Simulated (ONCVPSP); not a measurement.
**Pseudopotential generation for rhodium: ONCV, PBE**

Do these settings give a usable potential? It is generated, then checked for transferability, scattering, ghosts and hardness.

Method: ONCVPSP 4.0.1.1 (patched build), PBE, scalar-relativistic.

## Step 1: The design

Typed settings, in words:

```json
{
  "element": "rhodium (Rh, Z = 45)",
  "type": "optimised norm-conserving Vanderbilt (ONCV)",
  "frozen core": "[Ar] 3d10",
  "valence charge": "17",
  "reference configuration": "4s2 4p6 4d9",
  "partial waves": "4s: rc 1.40 bohr, ncon 4, nbas 9, qcut 8.6 1/bohr, 2 projectors, debl 2 Ha; 4p: rc 1.10 bohr, ncon 3, nbas 7, qcut 7.6 1/bohr, 2 projectors, debl 3.7 Ha; 4d: rc 1.75 bohr, ncon 3, nbas 8, qcut 8.5 1/bohr, 2 projectors, debl 0.8 Ha",
  "local potential": "polynomial inside 0.80 bohr (lpopt 4, dvloc0 0 Ha)",
  "core correction": "Teter function, fcfact 5, rcfact 1.3"
}
```

The nodes and maxima of the atom's own shells, from an earlier all-electron run, set the scale for the radii.

All-electron outer shells of the reference configuration (PBE, scalar-relativistic, ld1.x):

| shell | level (eV) | outermost node (bohr) | outermost maximum (bohr) |
| --- | --- | --- | --- |
| 4s | -79.41 | 0.47 | 0.88 |
| 4p | -47.45 | 0.47 | 0.94 |
| 4d | -3.59 | 0.46 | 1.15 |
| 5s | -3.36 | 1.20 | 2.77 |
| 5p | -0.41 | 1.37 | 4.45 |

## Step 2: Generating the potential

Rh.dat

```
# ATOM AND REFERENCE CONFIGURATION
# atsym  z   nc   nv     iexc    psfile
  Rh 45.00    6    3        4      upf
#
#   n    l    f
    1    0    2.00
    2    0    2.00
    2    1    6.00
    3    0    2.00
    3    1    6.00
    3    2   10.00
    4    0    2.00
    4    1    6.00
    4    2    9.00
#
# PSEUDOPOTENTIAL AND OPTIMIZATION
# lmax
    2
#
#   l,   rc,      ep,       ncon, nbas, qcut
    0    1.40    0.00    4    9    8.60
    1    1.10    0.00    3    7    7.60
    2    1.75    0.00    3    8    8.50
#
# LOCAL POTENTIAL
# lloc, lpopt,  rc(5),   dvloc0
    4    4    0.80    0.00
#
# VANDERBILT-KLEINMAN-BYLANDER PROJECTORs
# l, nproj, debl
    0    2    2.00
    1    2    3.70
    2    2    0.80
#
# MODEL CORE CHARGE
# icmod, fcfact, rcfact
    3    5.00    1.30
#
# LOG DERIVATIVE ANALYSIS
# epsh1, epsh2, depsh
   -4.00    5.00    0.02
#
# OUTPUT GRID
# rlmax, drl
    6.00    0.01
#
# TEST CONFIGURATIONS
# ncnf
    4
# nvcnf
#   n    l    f
    4
    4    0    2.00
    4    1    6.00
    4    2    8.00
    5    0    1.00
#
    3
    4    0    2.00
    4    1    6.00
    4    2    8.00
#
    3
    4    0    2.00
    4    1    6.00
    4    2    7.00
#
    3
    4    0    2.00
    4    1    6.00
    4    2    6.00
#
```

Launch:

```bash
$ oncvpsp.x < Rh.dat > Rh.out
```

The output, Rh.out (without the consistency checks and plot data):

```text
ONCVPSP  (Optimized Norm-Conservinng Vanderbilt PSeudopotential)
scalar-relativistic version 4.0.1.1, modified

#   n    l    f        energy (Ha)
    1    0    2.00    -8.4655110E+02
    2    0    2.00    -1.2262577E+02
    2    1    6.00    -1.0988322E+02
    3    0    2.00    -2.1815365E+01
    3    1    6.00    -1.7626018E+01
    3    2   10.00    -1.0928029E+01
    4    0    2.00    -2.9183173E+00
    4    1    6.00    -1.7437842E+00
    4    2    9.00    -1.3206265E-01

Reference configufation results
  iterations    33
  all-electron total energy (Ha)   -4.78414921D+03

Begin loop to  construct optimized pseudo wave functions
and semi-local pseudopoentials for all angular momenta

WARNING wellstate: negative energy specified for n= 5 l=  0
WARNING scattering state with energy  0.25000000
WARNING will be used for the first projector

   Wellstate for l =  0  n =  6
     eigenvalue =   0.2500
     asymptotic potential =   0.7500
     half-point radius =  8.4385

Calculating optimized projector #   1

 for l=   0

    Fraction of norm inside rc  0.890445
    Optimizing pswf for qcut=   8.61 a_B^-1,  ecut=  37.03 Ha
    Residual kinetic energy error=  7.28D-06 Ha

    Energy error per electron        Cutoff
         Ha          eV             Ha
         0.01000     0.27211       22.28
         0.00100     0.02721       28.07
         0.00010     0.00272       32.24
         0.00001     0.00027       36.70

Calculating optimized projector #   2

 for l=   0

    Fraction of norm inside rc  0.019600
    Optimizing pswf for qcut=   8.61 a_B^-1,  ecut=  37.03 Ha
    Residual kinetic energy error=  1.79D-06 Ha

    Energy error per electron        Cutoff
         Ha          eV             Ha
         0.01000     0.27211       14.15
         0.00100     0.02721       22.98
         0.00010     0.00272       29.14
         0.00001     0.00027       33.66

   Wellstate for l =  1  n =  6
     eigenvalue =   1.9562
     asymptotic potential =   2.4562
     half-point radius =  3.3127

Calculating optimized projector #   1

 for l=   1

    Fraction of norm inside rc  0.559147
    Optimizing pswf for qcut=   7.61 a_B^-1,  ecut=  28.96 Ha
    Residual kinetic energy error=  2.12D-03 Ha

    Energy error per electron        Cutoff
         Ha          eV             Ha
         0.01000     0.27211       20.28
         0.00100     0.02721       48.06
         0.00010     0.00272      141.69

Calculating optimized projector #   2

 for l=   1

    Fraction of norm inside rc  0.048793
    Optimizing pswf for qcut=   7.61 a_B^-1,  ecut=  28.96 Ha
    Residual kinetic energy error=  8.39D-04 Ha

    Energy error per electron        Cutoff
         Ha          eV             Ha
         0.01000     0.27211       11.44
         0.00100     0.02721       28.12
         0.00010     0.00272       57.77
         0.00001     0.00027      148.09

   Wellstate for l =  2  n =  5
     eigenvalue =   0.6679
     asymptotic potential =   1.1679
     half-point radius =  4.2980

Calculating optimized projector #   1

 for l=   2

    Fraction of norm inside rc  0.631835
    Optimizing pswf for qcut=   8.50 a_B^-1,  ecut=  36.09 Ha
    Residual kinetic energy error=  3.12D-07 Ha

    Energy error per electron        Cutoff
         Ha          eV             Ha
         0.01000     0.27211       18.76
         0.00100     0.02721       24.03
         0.00010     0.00272       28.30
         0.00001     0.00027       31.63

Calculating optimized projector #   2

 for l=   2

    Fraction of norm inside rc  0.134225
    Optimizing pswf for qcut=   8.50 a_B^-1,  ecut=  36.09 Ha
    Residual kinetic energy error=  2.19D-07 Ha

    Energy error per electron        Cutoff
         Ha          eV             Ha
         0.01000     0.27211       17.06
         0.00100     0.02721       22.85
         0.00010     0.00272       27.62
         0.00001     0.00027       31.31

Construct Vanderbilt / Kleinmman-Bylander projectors

B matrix Hermiticity error, ll=   0
   1   2   -2.5536E-04

  Orthonormal projector coefficients  1.8093E+01  2.4909E+00

B matrix Hermiticity error, ll=   1
   1   2   -4.9687E-04

  Orthonormal projector coefficients  1.3417E+01  2.6677E+00

B matrix Hermiticity error, ll=   2
   1   2    7.6504E-05

  Orthonormal projector coefficients -8.5136E+00  3.8888E+00

Model core correction analysis
  based on d2Exc/dn_idn_j

d2excae - all-electron derivatives

   -3.403828D-02   -3.012237D-02   -1.618020D-02
   -3.012256D-02   -2.802241D-02   -1.709553D-02
   -1.618043D-02   -1.709565D-02   -1.707066D-02

d2excps - pseudofunction derivatives with no core correction

   -3.904830D-02   -3.360026D-02   -1.731232D-02
   -3.360075D-02   -3.049911D-02   -1.808522D-02
   -1.731268D-02   -1.808538D-02   -1.760859D-02

rms 2nd derivative error    2.587147E-03

rmatch, rhocmatch    0.6620   18.8133

Teter function model core charge with specified parameters

d2excps - pseudofunction derivatives with core correction

   -3.207053D-02   -2.893760D-02   -1.605738D-02
   -2.893774D-02   -2.741420D-02   -1.725854D-02
   -1.605758D-02   -1.725866D-02   -1.739873D-02

rms 2nd derivative error    8.969320E-04

Pseudoatom total energy -110.490773

Diagnostic tests using Vanderbilt-Kleinman-Bylander pseudopotentials
  1 or more projectors used as specified by nproj input data

   l    rcore       rmatch      e in        delta e   norm test  slope test

   0   1.4066681   1.4493775  -2.9183173  -0.0000027   1.0001810   1.0001819
   0   1.4066681   1.4493775   0.2500000   0.0000320   1.0004192   1.0004192

   1   1.1007138   1.1341339  -1.7437842   0.0001446   1.0001718   1.0004088
   1   1.1007138   1.1341339   1.9562158   0.0001236   1.0005938   1.0005938

   2   1.7551608   1.8084513  -0.1320626  -0.0000273   1.0000899   1.0000148
   2   1.7551608   1.8084513   0.6679373  -0.0000771   1.0002188   1.0002188

 Testing for bound ghosts
   n   l    E NL Schr. Eq   E Basis Diag.   E Cutoff

   1   0       -2.918320       -2.918316    176.90

   2   1       -1.743640       -1.741932    183.01

   3   2       -0.132090       -0.127653    111.80

 Testing for highly-localized positive-energy ghosts
       l    <radius>/rc     E Basis Diag.   E Cutoff

       0        0.481666        7.508857    176.90  WARNING - GHOST(+)

       2        0.864590        8.546857    111.80  WARNING - GHOST(+)

Test configuration 0

   n   l     f        eae           eps        diff
   1   0  2.0000 -846.55109543
   2   0  2.0000 -122.62577161
   2   1  6.0000 -109.88321791
   3   0  2.0000  -21.81536500
   3   1  6.0000  -17.62601822
   3   2 10.0000  -10.92802931
   4   0  2.0000   -2.91831728   -2.91831996   -2.68D-06
   4   1  6.0000   -1.74378417   -1.74363959    1.45D-04
   4   2  9.0000   -0.13206265   -0.13208996   -2.73D-05

    Total energies and differences
      AE_ref= -4.78414921D+03  AE_tst= -4.78414921D+03  dif=  0.00D+00
      PS_ref= -1.10490773D+02  PS_tst= -1.10490773D+02  dif= -4.26D-14
      PSP excitation error=  4.26D-14

Test configuration 1

   n   l     f        eae           eps        diff
   1   0  2.0000 -846.66443137
   2   0  2.0000 -122.74521940
   2   1  6.0000 -110.00223373
   3   0  2.0000  -21.93392133
   3   1  6.0000  -17.74459248
   3   2 10.0000  -11.04702921
   4   0  2.0000   -3.03163420   -3.03100185    6.32D-04
   4   1  6.0000   -1.85293593   -1.85249368    4.42D-04
   4   2  8.0000   -0.21830311   -0.21836101   -5.79D-05
   5   0  1.0000   -0.15803561   -0.15804064   -5.03D-06

    Total energies and differences
      AE_ref= -4.78414921D+03  AE_tst= -4.78411580D+03  dif=  3.34D-02
      PS_ref= -1.10490773D+02  PS_tst= -1.10457439D+02  dif=  3.33D-02
      PSP excitation error=  8.03D-05

Test configuration 2

   n   l     f        eae           eps        diff
   1   0  2.0000 -846.94630704
   2   0  2.0000 -123.02301999
   2   1  6.0000 -110.28026794
   3   0  2.0000  -22.21299883
   3   1  6.0000  -18.02365717
   3   2 10.0000  -11.32575682
   4   0  2.0000   -3.31425982   -3.31404599    2.14D-04
   4   1  6.0000   -2.13680404   -2.13657175    2.32D-04
   4   2  8.0000   -0.49917926   -0.49924158   -6.23D-05

    Total energies and differences
      AE_ref= -4.78414921D+03  AE_tst= -4.78384162D+03  dif=  3.08D-01
      PS_ref= -1.10490773D+02  PS_tst= -1.10183143D+02  dif=  3.08D-01
      PSP excitation error= -3.91D-05

Test configuration 3

   n   l     f        eae           eps        diff
   1   0  2.0000 -847.44332071
   2   0  2.0000 -123.52424957
   2   1  6.0000 -110.78120027
   3   0  2.0000  -22.71197335
   3   1  6.0000  -18.52263281
   3   2 10.0000  -11.82520781
   4   0  2.0000   -3.80192048   -3.80130218    6.18D-04
   4   1  6.0000   -2.61818123   -2.61771298    4.68D-04
   4   2  7.0000   -0.94601852   -0.94598708    3.14D-05

    Total energies and differences
      AE_ref= -4.78414921D+03  AE_tst= -4.78312461D+03  dif=  1.02D+00
      PS_ref= -1.10490773D+02  PS_tst= -1.09466125D+02  dif=  1.02D+00
      PSP excitation error= -4.94D-05

Test configuration 4

psatom: WARNING lschvkbb convergence error n,l,iter=   3   2   3
ea(ii),et,emin,emax -1.320900E-01 -1.452990E-01 -1.452990E-01 -1.452990E-01
run_config: WARNING for fully non-local PS atom, stg. 1
 WARNING no output for configuration 5
```

It took 3.8 s on 1 thread of Neoverse-V2, shared host.

The projector energies used in the s channel were -2.918, 0.250 Ha; the program set a typed value aside.

All-electron and pseudo partial waves u(r) = r·R(r), from the program's wave files:

```tsv
r (bohr)	4p AE	4p PS
0.088	0.3513	0.0202
0.175	-0.1994	0.0777
0.262	-0.5672	0.1682
0.350	-0.4885	0.2891
0.438	-0.1542	0.4331
0.525	0.2353	0.5871
0.612	0.5778	0.7374
0.700	0.8344	0.8711
0.788	0.9969	0.9778
0.875	1.0762	1.0503
0.962	1.0928	1.0811
1.050	1.0640	1.0630
1.138	1.0055	1.0054
1.225	0.9306	0.9305
1.312	0.8477	0.8475
1.400	0.7617	0.7616
1.487	0.6788	0.6787
1.575	0.5996	0.5995
1.662	0.5272	0.5271
1.750	0.4606	0.4606
1.838	0.4009	0.4008
1.925	0.3483	0.3483
2.012	0.3019	0.3018
2.100	0.2606	0.2606
2.188	0.2245	0.2245
2.275	0.1935	0.1935
```

Densities times 4π (e/bohr³); a dash where the program caps the true core:

```tsv
r (bohr)	pseudo valence	true core	model core
0.088	1.311	–	91
0.262	4.565	–	69.99
0.438	10.84	–	40.57
0.612	17.05	32.77	17.35
0.788	19.01	4.533	5.022
0.962	16.16	0.6246	0.8726
1.138	10.87	0.08527	0.05495
1.312	6.556	0.01225	0.0002082
1.487	3.835	0.001805	0.001654
1.662	2.274	0.0002728	7.834e-05
1.838	1.384	4.206e-05	7.845e-05
2.012	0.873	6.754e-06	3.639e-05
2.188	0.5643	1.115e-06	1.378e-06
```

## Step 3: The configuration tests of the same run

1 test gave no usable energy difference (4s2 4p6 4d6).

Energies count from the reference configuration 4s2 4p6 4d9; the error is all-electron less pseudo.

| valence configuration | charge | ΔE all-electron (eV) | error AE − PS (meV) |
| --- | --- | --- | --- |
| 4s2 4p6 4d8 5s1 | 0 | 0.909 | +2.2 |
| 4s2 4p6 4d8 | +1 | 8.370 | -1.1 |
| 4s2 4p6 4d7 | +2 | 27.881 | -1.3 |

## Step 4: Logarithmic derivatives

Taken from the files of the generation run. The phase is arctan(r·R′/R) of the radial function R, unwrapped, with energies in Ha. A pole is an energy at which the radial function vanishes at the test radius. The pseudo phase is shifted by a multiple of π to meet the all-electron one at the reference energy. Levels narrower than the energy grid can be missing from the poles. The last column is the largest difference on the grid between −0.5 and +0.5 Ha.

```tsv
channel	radius (bohr)	reference (Ha)	poles AE	poles PS	window around the reference with phases within 0.05 rad (Ha)	largest difference near zero (rad)
s	1.42	-2.92	-1.88	-1.88	the whole range	0.000
p	1.11	-1.74	2.98	2.97	the whole range	0.000
d	1.78	-0.13	0.77	0.77	the whole range	0.000
```

Phases (rad) along the scan:

```tsv
E (Ha)	d AE	d PS	p AE	p PS
-3.98	1.314	1.314	0.215	0.214
-3.50	1.289	1.289	-0.123	-0.124
-3.02	1.257	1.257	-0.467	-0.467
-2.54	1.212	1.212	-0.751	-0.751
-2.06	1.142	1.142	-0.959	-0.959
-1.58	1.017	1.017	-1.106	-1.106
-1.10	0.727	0.727	-1.213	-1.213
-0.62	-0.137	-0.137	-1.293	-1.293
-0.14	-1.091	-1.091	-1.355	-1.355
0.34	-1.427	-1.427	-1.404	-1.404
0.82	-1.584	-1.584	-1.445	-1.445
1.30	-1.694	-1.694	-1.479	-1.479
1.78	-1.802	-1.802	-1.509	-1.509
2.26	-1.947	-1.947	-1.536	-1.536
2.74	-2.216	-2.214	-1.560	-1.560
3.22	-2.858	-2.853	-1.582	-1.582
3.70	-3.771	-3.767	-1.603	-1.603
4.18	-4.210	-4.209	-1.623	-1.624
4.66	-4.397	-4.398	-1.644	-1.644
```

## Step 5: Plane-wave cutoff and ghosts

Read off the output, the cutoffs (Ha) at which the residual kinetic energy of the hardest occupied pseudo-wave falls to 1 and 0.1 mHa per electron: 48 Ha and 142 Ha.

The program's own ghost test: no bound ghost flagged; GHOST(+) flagged for s at 204.3 eV, d at 232.6 eV.

Cutoff (Ha) at which the first wave of each channel reaches a given error (Ha per electron):

```tsv
error	s	p	d
1.0e-02	22.3	20.3	18.8
3.2e-03	25.4	26.8	21.5
1.0e-03	28.1	48.1	24.0
3.2e-04	30.3	120.1	26.2
1.0e-04	32.2	141.7	28.3
3.2e-05	34.2	196.5	29.9
```

## Step 6: Summary of results

| quantity | value |
| --- | --- |
| cutoffs for 1 and 0.1 mHa per electron, occupied waves | 48 Ha and 142 Ha |
| bound ghosts | none found |
| GHOST(+) flags | s at 204 eV, d at 233 eV |
| largest test error (AE − PS) | +2.2 meV, for 4s2 4p6 4d8 5s1 (1 test unsolved) |
| largest phase difference near zero energy, channels read | 0.000 rad |
| rms error of d²Exc/dn², without and with the model core | 2.59 and 0.90 mHa |
| projector energies reset by the program | s: -2.918, 0.250 Ha |

In words: By total energies transferability is very good where solved: the largest error is 2.2 meV on 0.9 eV, for 4s2 4p6 4d8 5s1. Of the tests 1 gave no usable energy difference, which is a warning in itself. The potential is hard: the looser tolerance needs 48 Ha. The tighter tolerance needs 142 Ha, and converged work needs a cutoff nearer that. At the looser tolerance the 4p wave is the slowest; 4s needs 28 Ha. It is free of bound ghosts as far as tested. Near zero energy the phases of the channels with partial waves agree within 0.001 rad. The program also flags highly localised states, GHOST(+) (s, d). All of this concerns the isolated atom, not yet a solid.
